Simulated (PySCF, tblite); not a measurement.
# C₂H₄O₂Se: tautomers, NMR shifts, electronic excitations, part 3 of 4

tblite 0.8.0 and PySCF 2.14.0. Atoms count from 0. The steps go on from the part before.

## (22) NMR shifts (C₂H₄O₂Se, OC(O)=C[SeH]): GIAO PBE0/pcSseg-1

The job: settings as JSON, then the geometry in Å.

```
{"job": {"kind": "nmr", "xc": "PBE0", "basis": "pcSseg-1", "pop": false}, "charge": 0, "multiplicity": 1}
O     -0.457507     1.135281     1.031535
C     -0.513610     0.230042     0.062480
O     -1.658240     0.333230    -0.637712
C      0.453127    -0.674612    -0.195511
Se     1.990331    -0.873402     0.882206
H     -1.299883     1.607044     1.047163
H     -1.693155    -0.368085    -1.298738
H      0.311790    -1.361940    -1.033293
H      2.896000    -0.015524     0.089704
```

Level: GIAO PBE0/pcSseg-1 NMR shielding, non-relativistic, gas phase.

The program printed:

```text
coarse grid: 37944 points
cycle   1  E = -2629.6692358135  dE = -1.526e-01  |g| = 9.907e-01  |ddm| = 2.950e+00
cycle   2  E = -2629.6119147813  dE =  5.732e-02  |g| = 1.034e+00  |ddm| = 1.032e+00
cycle   3  E = -2629.7748865010  dE = -1.630e-01  |g| = 1.784e-01  |ddm| = 6.476e-01
cycle   4  E = -2629.7798287969  dE = -4.942e-03  |g| = 4.323e-02  |ddm| = 1.074e-01
cycle   5  E = -2629.7800747037  dE = -2.459e-04  |g| = 1.714e-02  |ddm| = 4.397e-02
cycle   6  E = -2629.7801478996  dE = -7.320e-05  |g| = 3.229e-03  |ddm| = 1.736e-02
cycle   7  E = -2629.7801499919  dE = -2.092e-06  |g| = 1.029e-03  |ddm| = 3.842e-03
final grid: 79400 points
cycle   8  E = -2629.7801466503  dE =  2.166e-07  |g| = 1.492e-03  |ddm| = 3.086e-03
cycle   9  E = -2629.7801460342  dE =  6.161e-07  |g| = 2.284e-03  |ddm| = 3.369e-03
cycle  10  E = -2629.7801471456  dE = -1.111e-06  |g| = 1.954e-04  |ddm| = 1.903e-03
cycle  11  E = -2629.7801471557  dE = -1.011e-08  |g| = 2.511e-05  |ddm| = 2.124e-04
cycle  12  E = -2629.7801471558  dE = -1.114e-10  |g| = 7.523e-06  |ddm| = 2.561e-05
converged SCF energy = -2629.7801471558

GIAO shielding tensors (ppm)
atom      isotropic    diamagn.    paramagn.     s11        s22        s33       span
  0 O      198.152     388.551    -190.399    144.770    212.725    236.961     92.191
  1 C       16.033     249.490    -233.456    -93.073     57.421     83.752    176.825
  2 O      193.037     392.515    -199.478    123.852    177.606    277.654    153.802
  3 C      130.766     254.657    -123.891     81.049    146.512    164.737     83.688
  4 Se    1872.903    2995.326   -1122.423   1561.270   1693.080   2364.358    803.088
  5 H       27.370      30.346      -2.977     20.522     24.952     36.635     16.113
  6 H       26.937      32.469      -5.532     20.185     25.386     35.241     15.057
  7 H       27.797      31.397      -3.600     20.622     29.630     33.138     12.517
  8 H       28.479      27.974       0.505     18.220     24.919     42.299     24.079
```

Wall time 8.8 s (1 thread of Arm Neoverse V1, shared host); peak memory 0.72 GiB.

The references, computed at this level on geometries of the same kind, shield at (ppm): $^{1}$H TMS 31.27, $^{13}$C TMS 184.4, $^{17}$O H2O 334.6, $^{77}$Se Me2Se 1770. Their shielding less the atom's gives the shift. The references are single molecules in the gas phase, so shifts against H2O, NH3, PH3, H3PO4 or CFCl3 are not on the usual liquid scales and can be off by tens of ppm.

```tsv
atoms	environment	σ (ppm)	δ (ppm)
C1	alkene carbon bearing oxygen	16.0	168.4
C3	β carbon of an enol-ether or enamine type C=C	130.8	53.6
H6	hydrogen on an enol oxygen	26.94	4.33
H5	hydrogen on an enol oxygen	27.37	3.90
H7	hydrogen on a β carbon of an enol-ether or enamine type C=C	27.80	3.47
H8	hydrogen on a selenium bonded to C	28.48	2.79
O2	enol oxygen	193.0	141.5
O0	enol oxygen	198.2	136.4
Se4	selenium bonded to C, H	1873	-103
```

## (23) NMR shifts (C2H4O2Se, OC(O)C=[Se]): GIAO PBE0/pcSseg-1

The job: settings as JSON, then the geometry in Å.

```
{"job": {"kind": "nmr", "xc": "PBE0", "basis": "pcSseg-1", "pop": false}, "charge": 0, "multiplicity": 1}
O     -0.970280    -0.705552     0.843492
C     -0.245221     0.285622     0.182410
O     -0.808023     0.623470    -1.043263
C      1.146290    -0.207371    -0.110001
Se     2.601541     0.294688     0.711169
H     -1.008602    -1.477247     0.262765
H     -0.204106     1.137872     0.882338
H     -1.664115     1.034267    -0.872853
H      1.180112    -0.970921    -0.904441
```

Level: GIAO PBE0/pcSseg-1 NMR shielding, non-relativistic, gas phase.

The program printed:

```text
coarse grid: 37944 points
cycle   1  E = -2629.6426253668  dE = -2.735e-01  |g| = 1.022e+00  |ddm| = 2.864e+00
cycle   2  E = -2629.5298648801  dE =  1.128e-01  |g| = 1.180e+00  |ddm| = 1.244e+00
cycle   3  E = -2629.7550946891  dE = -2.252e-01  |g| = 2.358e-01  |ddm| = 8.745e-01
cycle   4  E = -2629.7622941638  dE = -7.199e-03  |g| = 1.159e-01  |ddm| = 2.233e-01
cycle   5  E = -2629.7653376057  dE = -3.043e-03  |g| = 3.220e-02  |ddm| = 1.382e-01
cycle   6  E = -2629.7656484922  dE = -3.109e-04  |g| = 7.271e-03  |ddm| = 3.751e-02
cycle   7  E = -2629.7656581458  dE = -9.654e-06  |g| = 2.021e-03  |ddm| = 5.897e-03
final grid: 79400 points
cycle   8  E = -2629.7657067800  dE =  1.090e-06  |g| = 3.171e-03  |ddm| = 3.726e-03
cycle   9  E = -2629.7657028004  dE =  3.980e-06  |g| = 5.475e-03  |ddm| = 5.998e-03
cycle  10  E = -2629.7657085281  dE = -5.728e-06  |g| = 6.661e-04  |ddm| = 4.144e-03
cycle  11  E = -2629.7657086296  dE = -1.015e-07  |g| = 1.039e-04  |ddm| = 6.471e-04
cycle  12  E = -2629.7657086327  dE = -3.110e-09  |g| = 1.227e-05  |ddm| = 1.106e-04
cycle  13  E = -2629.7657086328  dE = -3.320e-11  |g| = 6.651e-06  |ddm| = 1.377e-05
converged SCF energy = -2629.7657086328

GIAO shielding tensors (ppm)
atom      isotropic    diamagn.    paramagn.     s11        s22        s33       span
  0 O      221.478     390.031    -168.553    174.561    233.005    256.868     82.307
  1 C       83.815     240.062    -156.247     65.775     76.736    108.933     43.158
  2 O      239.566     389.400    -149.833    208.239    244.804    265.656     57.417
  3 C     -100.053     256.557    -356.610   -297.786   -136.857    134.486    432.272
  4 Se    -996.940    2997.252   -3994.192  -4758.577   -316.580   2084.336   6842.913
  5 H       29.910      31.951      -2.040     23.106     26.925     39.699     16.593
  6 H       26.236      28.818      -2.582     23.429     24.832     30.447      7.018
  7 H       29.237      30.860      -1.622     22.267     25.427     40.018     17.751
  8 H       19.493      29.232      -9.739     11.992     21.119     25.368     13.376
```

Wall time 9.1 s (1 thread of Arm Neoverse V1, shared host); peak memory 0.72 GiB.

Shifts follow as δ = σ(reference) − σ, with reference shieldings (ppm) from runs at the same level and on the same kind of geometry: $^{1}$H TMS 31.27, $^{13}$C TMS 184.4, $^{17}$O H2O 334.6, $^{77}$Se Me2Se 1770. The references are single molecules in the gas phase, so shifts against H2O, NH3, PH3, H3PO4 or CFCl3 are not on the usual liquid scales and can be off by tens of ppm. Atoms listed in one row are averaged.

```tsv
atoms	environment	σ (ppm)	δ (ppm)
C3	carbon double-bonded to a heavier main-group atom	-100.1	284.5
C1	sp3 carbon bearing two oxygens	83.8	100.6
H8	hydrogen on a carbon double-bonded to a heavier main-group atom	19.49	11.77
H6	hydrogen on an sp3 carbon bearing two oxygens	26.24	5.03
H5, H7	hydrogen on an alcohol oxygen	29.57	1.69
O0, O2	alcohol oxygen	230.5	104.0
Se4	selenium bonded to C	-997	2767
```

## (24) Electronic excitations: TDDFT B3LYP/def2-SVPD

The job: settings as JSON, then the geometry in Å.

```
{"job": {"kind": "uv", "xc": "B3LYP", "basis": "def2-SVPD", "nstates": 6, "ntriplets": 0}, "charge": 0, "multiplicity": 1}
O      1.698638    -0.818067    -0.653103
C      0.718152    -0.147854    -0.476473
O      0.698171     1.179930    -0.665277
C     -0.618089    -0.662567    -0.023873
Se    -0.986464    -0.191507     1.841158
H      1.597243     1.433078    -0.925814
H     -1.425933    -0.276804    -0.659605
H     -0.602353    -1.758168    -0.059910
H     -1.051411     1.252860     1.571920
```

With the program's defaults for keys left out, this is: TDDFT B3LYP/def2-SVPD, vertical, gas phase, core orbitals frozen in the response.

The program printed:

```text
coarse grid: 37944 points
cycle   1  E = -2630.0627281021  dE = -1.437e-01  |g| = 9.270e-01  |ddm| = 3.825e+00
cycle   2  E = -2629.6044837050  dE =  4.582e-01  |g| = 1.788e+00  |ddm| = 2.587e+00
cycle   3  E = -2630.2059965375  dE = -6.015e-01  |g| = 3.194e-01  |ddm| = 1.920e+00
cycle   4  E = -2630.2243078418  dE = -1.831e-02  |g| = 9.330e-02  |ddm| = 3.289e-01
cycle   5  E = -2630.2258210490  dE = -1.513e-03  |g| = 1.886e-02  |ddm| = 9.161e-02
cycle   6  E = -2630.2258934898  dE = -7.244e-05  |g| = 7.605e-03  |ddm| = 3.389e-02
cycle   7  E = -2630.2259084482  dE = -1.496e-05  |g| = 1.405e-03  |ddm| = 9.955e-03
cycle   8  E = -2630.2259089231  dE = -4.749e-07  |g| = 5.766e-04  |ddm| = 2.656e-03
final grid: 79400 points
cycle   9  E = -2630.2259014099  dE =  3.686e-08  |g| = 8.318e-04  |ddm| = 6.138e-03
cycle  10  E = -2630.2259011725  dE =  2.374e-07  |g| = 1.396e-03  |ddm| = 2.456e-03
cycle  11  E = -2630.2259015325  dE = -3.600e-07  |g| = 2.650e-04  |ddm| = 1.471e-03
cycle  12  E = -2630.2259015461  dE = -1.356e-08  |g| = 2.200e-05  |ddm| = 2.691e-04
cycle  13  E = -2630.2259015462  dE = -1.151e-10  |g| = 3.271e-06  |ddm| = 2.962e-05
converged SCF energy = -2630.2259015462

Static polarisability (au): isotropic 61.451, principal 52.566 58.014 73.772

Singlet excitations
state   eV       nm        f      main configurations
  1   4.3329    286.1   0.00634   H->L 0.98
  2   5.1776    239.5   0.02822   H->L+1 0.93
  3   5.5825    222.1   0.00649   H-1->L 0.82
  4   5.9532    208.3   0.00749   H->L+2 0.93
  5   6.3037    196.7   0.00572   H->L+3 0.93
  6   6.7609    183.4   0.00533   H->L+4 0.97
```

Run time: 14 s. Hardware: 1 thread of Arm Neoverse V1, shared host; peak memory 0.7 GiB.

Frontier orbitals and where they lie:

```tsv
orbital	eV	atoms
HOMO−3	-9.57	Se4 52 %, C3 14 %, O2 14 %
HOMO−2	-9.43	O0 45 %, O2 30 %, C1 12 %
HOMO−1	-8.30	O0 64 %, O2 10 %, Se4 8 %
HOMO	-6.71	Se4 75 %, C3 10 %, H8 6 %
LUMO	-1.24	Se4 37 %, C1 20 %, O0 16 %
LUMO+1	-0.48	Se4 41 %, H8 15 %, O2 10 %
LUMO+2	0.16	Se4 48 %, H8 11 %, C1 10 %
```

With each of the 6 states as a Gaussian band of 0.4 eV half-width at 1/e, the curve within the window shown has maxima at 238 nm (ε 1,300) L/(mol cm). Beyond the last state computed it falls off for lack of states. The curve at chosen wavelengths:

nm, ε (L/mol/cm) and a bar:
```
      176        130 ##
      182        254 ######
      188        337 ########
      195        416 #########
      201        487 ###########
      207        540 ############
      213        592 ##############
      220        730 #################
      226        943 ######################
      232       1164 ############################
      238       1258 ##############################
      245       1123 ###########################
      251        867 ####################
      257        604 ##############
      263        414 #########
      270        307 #######
      276        280 ######
      282        276 ######
      288        266 ######
      295        236 #####
      301        197 ####
      307        153 ###
      313        111 ##
      320         71 #
      326         46 
      332         28
```

Further results of this job:

```tsv
property	computed
dipole moment (D)	1.92
polarisability (Å³)	9.11
HOMO–LUMO gap (eV)	5.48
−ε(HOMO) (eV)	6.71
```

## (25) Electronic excitations (C2H4O2Se, OC(O)=C[SeH]): TDDFT B3LYP/def2-SVPD

The job: settings as JSON, then the geometry in Å.

```
{"job": {"kind": "uv", "xc": "B3LYP", "basis": "def2-SVPD", "nstates": 6, "ntriplets": 0}, "charge": 0, "multiplicity": 1}
O     -0.457507     1.135281     1.031535
C     -0.513610     0.230042     0.062480
O     -1.658240     0.333230    -0.637712
C      0.453127    -0.674612    -0.195511
Se     1.990331    -0.873402     0.882206
H     -1.299883     1.607044     1.047163
H     -1.693155    -0.368085    -1.298738
H      0.311790    -1.361940    -1.033293
H      2.896000    -0.015524     0.089704
```

Level: TDDFT B3LYP/def2-SVPD, vertical, gas phase, core orbitals frozen in the response.

The program printed:

```text
coarse grid: 37944 points
cycle   1  E = -2630.0699964657  dE = -7.035e-02  |g| = 7.886e-01  |ddm| = 4.463e+00
cycle   2  E = -2629.9508099859  dE =  1.192e-01  |g| = 1.129e+00  |ddm| = 1.876e+00
cycle   3  E = -2630.1850074877  dE = -2.342e-01  |g| = 8.818e-02  |ddm| = 1.135e+00
cycle   4  E = -2630.1860676512  dE = -1.060e-03  |g| = 4.587e-02  |ddm| = 1.686e-01
cycle   5  E = -2630.1865449387  dE = -4.773e-04  |g| = 1.305e-02  |ddm| = 8.419e-02
cycle   6  E = -2630.1865861588  dE = -4.122e-05  |g| = 3.642e-03  |ddm| = 1.968e-02
cycle   7  E = -2630.1865889719  dE = -2.813e-06  |g| = 9.750e-04  |ddm| = 5.156e-03
final grid: 79400 points
cycle   8  E = -2630.1865619936  dE =  2.381e-07  |g| = 1.532e-03  |ddm| = 6.192e-03
cycle   9  E = -2630.1865610300  dE =  9.636e-07  |g| = 2.719e-03  |ddm| = 3.759e-03
cycle  10  E = -2630.1865624579  dE = -1.428e-06  |g| = 1.203e-04  |ddm| = 2.371e-03
cycle  11  E = -2630.1865624619  dE = -4.075e-09  |g| = 4.098e-05  |ddm| = 2.068e-04
cycle  12  E = -2630.1865624623  dE = -3.552e-10  |g| = 7.725e-06  |ddm| = 7.170e-05
converged SCF energy = -2630.1865624623

Static polarisability (au): isotropic 65.357, principal 48.659 61.234 86.178

Singlet excitations
state   eV       nm        f      main configurations
  1   4.7466    261.2   0.00126   H->L 0.76, H->L+1 0.18
  2   5.0210    246.9   0.00538   H-1->L 0.86, H->L+1 0.10
  3   5.2429    236.5   0.01690   H->L+1 0.69, H->L 0.14, H-1->L 0.10
  4   5.4653    226.9   0.02616   H->L+2 0.82
  5   5.7270    216.5   0.03821   H-1->L+1 0.58, H-1->L+2 0.32
  6   5.8033    213.6   0.01498   H-1->L+2 0.34, H->L+3 0.27, H->L+4 0.25
```

It took 13 s on 1 thread of Arm Neoverse V1, shared host; peak memory 0.7 GiB.

Frontier orbitals and where they lie:

```tsv
orbital	eV	atoms
HOMO−3	-10.04	O0 44 %, O2 42 %, C1 7 %
HOMO−2	-9.19	Se4 59 %, C3 21 %, H8 7 %
HOMO−1	-6.48	C3 39 %, C1 19 %, Se4 13 %
HOMO	-6.17	Se4 74 %, C3 12 %, H8 6 %
LUMO	-0.47	Se4 24 %, O2 20 %, H6 14 %
LUMO+1	-0.02	Se4 34 %, H8 20 %, C1 13 %
LUMO+2	0.26	Se4 40 %, O0 17 %, C3 10 %
```

With each of the 6 states as a Gaussian band of 0.4 eV half-width at 1/e, the curve within the window shown has maxima at 221 nm (ε 3,100) L/(mol cm). Beyond the last state computed it falls off for lack of states. The curve at chosen wavelengths:

```
 nm  ε (L/mol/cm)
203          1074
207          1730
211          2382
214          2775
218          3087
222          3140
226          2978
230          2676
233          2400
237          2011
241          1631
245          1284
249           983
252           791
256           580
260           417
264           294
268           204
271           153
275           104
279            69
283            46
287            30
290            21
294            13
298             8
```

Further results of this job:

```tsv
property	computed
dipole moment (D)	3.00
polarisability (Å³)	9.68
HOMO–LUMO gap (eV)	5.69
−ε(HOMO) (eV)	6.17
```

## (26) Electronic excitations (C₂H₄O₂Se, OC(O)C=[Se]): TDDFT B3LYP/def2-SVPD

The job: settings as JSON, then the geometry in Å.

```
{"job": {"kind": "uv", "xc": "B3LYP", "basis": "def2-SVPD", "nstates": 6, "ntriplets": 0}, "charge": 0, "multiplicity": 1}
O     -0.970280    -0.705552     0.843492
C     -0.245221     0.285622     0.182410
O     -0.808023     0.623470    -1.043263
C      1.146290    -0.207371    -0.110001
Se     2.601541     0.294688     0.711169
H     -1.008602    -1.477247     0.262765
H     -0.204106     1.137872     0.882338
H     -1.664115     1.034267    -0.872853
H      1.180112    -0.970921    -0.904441
```

Method: TDDFT B3LYP/def2-SVPD, vertical, gas phase, core orbitals frozen in the response.

The program printed:

```text
coarse grid: 37944 points
cycle   1  E = -2630.0473890085  dE = -1.942e-01  |g| = 8.273e-01  |ddm| = 3.942e+00
cycle   2  E = -2629.8399955688  dE =  2.074e-01  |g| = 1.328e+00  |ddm| = 1.871e+00
cycle   3  E = -2630.1704850017  dE = -3.305e-01  |g| = 1.256e-01  |ddm| = 1.175e+00
cycle   4  E = -2630.1723947153  dE = -1.910e-03  |g| = 7.841e-02  |ddm| = 2.370e-01
cycle   5  E = -2630.1738122349  dE = -1.418e-03  |g| = 2.843e-02  |ddm| = 1.150e-01
cycle   6  E = -2630.1740570571  dE = -2.448e-04  |g| = 1.026e-02  |ddm| = 4.730e-02
cycle   7  E = -2630.1740762875  dE = -1.923e-05  |g| = 2.155e-03  |ddm| = 1.032e-02
cycle   8  E = -2630.1740771916  dE = -9.041e-07  |g| = 5.287e-04  |ddm| = 2.918e-03
final grid: 79400 points
cycle   9  E = -2630.1740992913  dE =  8.305e-08  |g| = 8.836e-04  |ddm| = 5.941e-03
cycle  10  E = -2630.1740985464  dE =  7.450e-07  |g| = 1.869e-03  |ddm| = 2.730e-03
cycle  11  E = -2630.1740994621  dE = -9.157e-07  |g| = 3.069e-04  |ddm| = 2.089e-03
cycle  12  E = -2630.1740994834  dE = -2.127e-08  |g| = 4.902e-05  |ddm| = 3.563e-04
cycle  13  E = -2630.1740994839  dE = -5.457e-10  |g| = 6.148e-06  |ddm| = 4.711e-05
converged SCF energy = -2630.1740994839

Static polarisability (au): isotropic 65.574, principal 52.138 56.872 87.713

Singlet excitations
state   eV       nm        f      main configurations
  1   1.9770    627.1   0.00003   H->L 1.00
  2   4.6836    264.7   0.06481   H-2->L 0.49, H-1->L 0.49
  3   5.3700    230.9   0.07726   H-2->L 0.30, H->L+1 0.24, H-1->L 0.22
  4   5.4493    227.5   0.03989   H->L+1 0.70, H-3->L 0.10
  5   5.6729    218.6   0.03148   H-4->L 0.45, H-3->L 0.39
  6   5.8382    212.4   0.04446   H-4->L 0.54, H-3->L 0.26, H-1->L 0.08
```

It took 13 s on 1 thread of Arm Neoverse V1, shared host; peak memory 0.7 GiB.

Frontier orbitals and where they lie:

```tsv
orbital	eV	atoms
HOMO−3	-9.59	O0 37 %, O2 26 %, C3 11 %
HOMO−2	-8.91	O2 42 %, O0 21 %, C3 10 %
HOMO−1	-8.13	Se4 41 %, C3 28 %, O0 19 %
HOMO	-6.29	Se4 77 %, C3 15 %
LUMO	-3.01	Se4 45 %, C3 41 %, O0 4 %
LUMO+1	-0.12	O2 22 %, Se4 20 %, O0 15 %
LUMO+2	0.38	Se4 23 %, O2 19 %, O0 16 %
```

With each of the 6 states as a Gaussian band of 0.4 eV half-width at 1/e, the curve within the window shown has maxima at 225 nm (ε 6,400) L/(mol cm). Beyond the last state computed it falls off for lack of states. The curve at chosen wavelengths:

nm, ε (L/mol/cm) and a bar:
```
      202       1517 #######
      230       6107 ##############################
      258       2953 ###############
      286       1234 ######
      314         90 
      342          2 
      370          0 
      397          0 
      425          0 
      453          0 
      481          0 
      509          0 
      537          1 
      565          1 
      593          1 
      621          1 
      649          1 
      677          1 
      705          1 
      732          1 
      760          1 
      788          0 
      816          0 
      844          0 
      872          0 
      900          0
```

Further results of this job:

```tsv
property	computed
dipole moment (D)	1.93
polarisability (Å³)	9.72
HOMO–LUMO gap (eV)	3.28
−ε(HOMO) (eV)	6.29
```

## (27) Spectra of the species

The job: settings as JSON, then the geometry in Å.

```
{"job": {"kind": "ta", "tautomers": ["OC(O)=C[SeH]", "OC(O)C=[Se]"], "geom": {"xc": "PBE0", "basis": "def2-SVP", "d3": "d3bj", "grid": 1}, "hess": 1, "level": {"xc": "M06-2X", "basis": "def2-TZVP", "grid": 3, "solvents": ["cyclohexane"]}, "spectra": true}, "charge": 0, "multiplicity": 1}
O      1.698638    -0.818067    -0.653103
C      0.718152    -0.147854    -0.476473
O      0.698171     1.179930    -0.665277
C     -0.618089    -0.662567    -0.023873
Se    -0.986464    -0.191507     1.841158
H      1.597243     1.433078    -0.925814
H     -1.425933    -0.276804    -0.659605
H     -0.602353    -1.758168    -0.059910
H     -1.051411     1.252860     1.571920
```

The program printed:

```text
nmr O=C(O)C[SeH] +0: GIAO PBE0/pcSseg-1 NMR shielding, non-relativistic, gas phase
nmr OC(O)=C[SeH] +0: GIAO PBE0/pcSseg-1 NMR shielding, non-relativistic, gas phase
nmr OC(O)C=[Se] +0: GIAO PBE0/pcSseg-1 NMR shielding, non-relativistic, gas phase
uv O=C(O)C[SeH] +0: TDDFT B3LYP/def2-SVPD, vertical, gas phase, core orbitals frozen in the response
uv OC(O)=C[SeH] +0: TDDFT B3LYP/def2-SVPD, vertical, gas phase, core orbitals frozen in the response
uv OC(O)C=[Se] +0: TDDFT B3LYP/def2-SVPD, vertical, gas phase, core orbitals frozen in the response
```

It took 67 s on 1 thread of Arm Neoverse V1, shared host; peak memory 0.7 GiB.

This step only lists the spectra that were run on the species above.

## (28) Single point (C₂H₄O₂Se): M06-2X/aug-cc-pVDZ

Geometry: PBE0-D3(BJ)/def2-SVP.

The job: settings as JSON, then the geometry in Å.

```
{"job": {"kind": "sp", "xc": "M06-2X", "basis": "aug-cc-pVDZ", "grid": 3}, "charge": 0, "multiplicity": 1}
O      1.698638    -0.818067    -0.653103
C      0.718152    -0.147854    -0.476473
O      0.698171     1.179930    -0.665277
C     -0.618089    -0.662567    -0.023873
Se    -0.986464    -0.191507     1.841158
H      1.597243     1.433078    -0.925814
H     -1.425933    -0.276804    -0.659605
H     -0.602353    -1.758168    -0.059910
H     -1.051411     1.252860     1.571920
```

The program printed:

```text
coarse grid: 37944 points
cycle   1  E = -2630.4368703956  dE =  3.470e-02  |g| = 8.357e-01  |ddm| = 6.096e+00
cycle   2  E = -2630.2995995325  dE =  1.373e-01  |g| = 1.244e+00  |ddm| = 2.585e+00
cycle   3  E = -2630.5790977302  dE = -2.795e-01  |g| = 1.454e-01  |ddm| = 1.562e+00
cycle   4  E = -2630.5825638648  dE = -3.466e-03  |g| = 6.217e-02  |ddm| = 2.307e-01
cycle   5  E = -2630.5832784269  dE = -7.146e-04  |g| = 1.050e-02  |ddm| = 8.082e-02
cycle   6  E = -2630.5833073876  dE = -2.896e-05  |g| = 4.092e-03  |ddm| = 2.736e-02
cycle   7  E = -2630.5833118337  dE = -4.446e-06  |g| = 1.541e-03  |ddm| = 8.514e-03
final grid: 116056 points
cycle   8  E = -2630.5831303844  dE = -4.826e-06  |g| = 1.837e-03  |ddm| = 3.316e-02
cycle   9  E = -2630.5831296308  dE =  7.536e-07  |g| = 2.917e-03  |ddm| = 6.012e-03
cycle  10  E = -2630.5831311840  dE = -1.553e-06  |g| = 1.619e-04  |ddm| = 3.226e-03
cycle  11  E = -2630.5831311887  dE = -4.644e-09  |g| = 1.422e-04  |ddm| = 5.592e-04
cycle  12  E = -2630.5831311927  dE = -4.052e-09  |g| = 2.863e-05  |ddm| = 2.151e-04
converged SCF energy = -2630.5831311927
```

Run time: 15 s. Hardware: 1 thread of Arm Neoverse V1, shared host; peak memory 0.63 GiB.

[end of part 3 of 4]
